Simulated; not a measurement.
# HgS: the cost of one run

Computed with an electronic-structure code (DFT PBE, scalar-relativistic, plane waves, PAW, unless a step's input says otherwise).

**1. The system as given**

It takes space group P-6m2 (No. 187, hexagonal). Conventional cell: a = 3.646 Å, b = 3.646 Å, c = 5.865 Å, α = 90.00°, β = 90.00°, γ = 120.00°. Hg (site symmetry -6m2) has 6 S at 3.61 Å and 6 Hg at 3.65 Å as nearest neighbours. S (site symmetry -6m2) is surrounded by 6 Hg at 3.61 Å and 6 S at 3.65 Å.

As a file:

```
Hg S
1.0
     3.64617    0.00000    0.00000
    -1.82308    3.15767    0.00000
     0.00000    0.00000    5.86498
Hg S
1 1
Direct
  0.33333 0.66667 0.00000
  0.66667 0.33333 0.50000
```

Recipe of the guess: species swapped into a database cell of PmY (P-6m2, No. 187), with S on the Pm sites and Hg on the Y sites. Lengths come from tabulated atomic sizes and are only a guess.

**2. The guess as it stands, on a coarse mesh**

The input, input.yaml:

```yaml
crystal:
  lattice:
    - [3.64616565, 0.0, 0.0]
    - [-1.82308283, 3.15767208, 0.0]
    - [0.0, 0.0, 5.86498322]
  atoms:
    - { symbol: Hg, position: [0.33333333, 0.66666667, 0.0] }
    - { symbol: S, position: [0.66666667, 0.33333333, 0.5] }
basis:
  ecutwfc: 420
kpoints:
  mp_grid: { grid: [6, 6, 4] }
hamiltonian:
  xc: pbe
scf:
  occupations: { method: gaussian, width: 0.1 }
  lower_state_search: "off"
output:
  forces: true
  stress: true
  eigenvalues: true
```

Started as:

```
$ dft run input.yaml --threads 1 --pin off --max-ram 2048MiB --backend cpu --events-out ev --progress --plain --runs-dir out
```

**Question.** How long does this run take on 1 thread of Arm Neoverse V1, shared host, and how much memory does it need?

About 2.1 s, with a peak of 0.3 GiB.
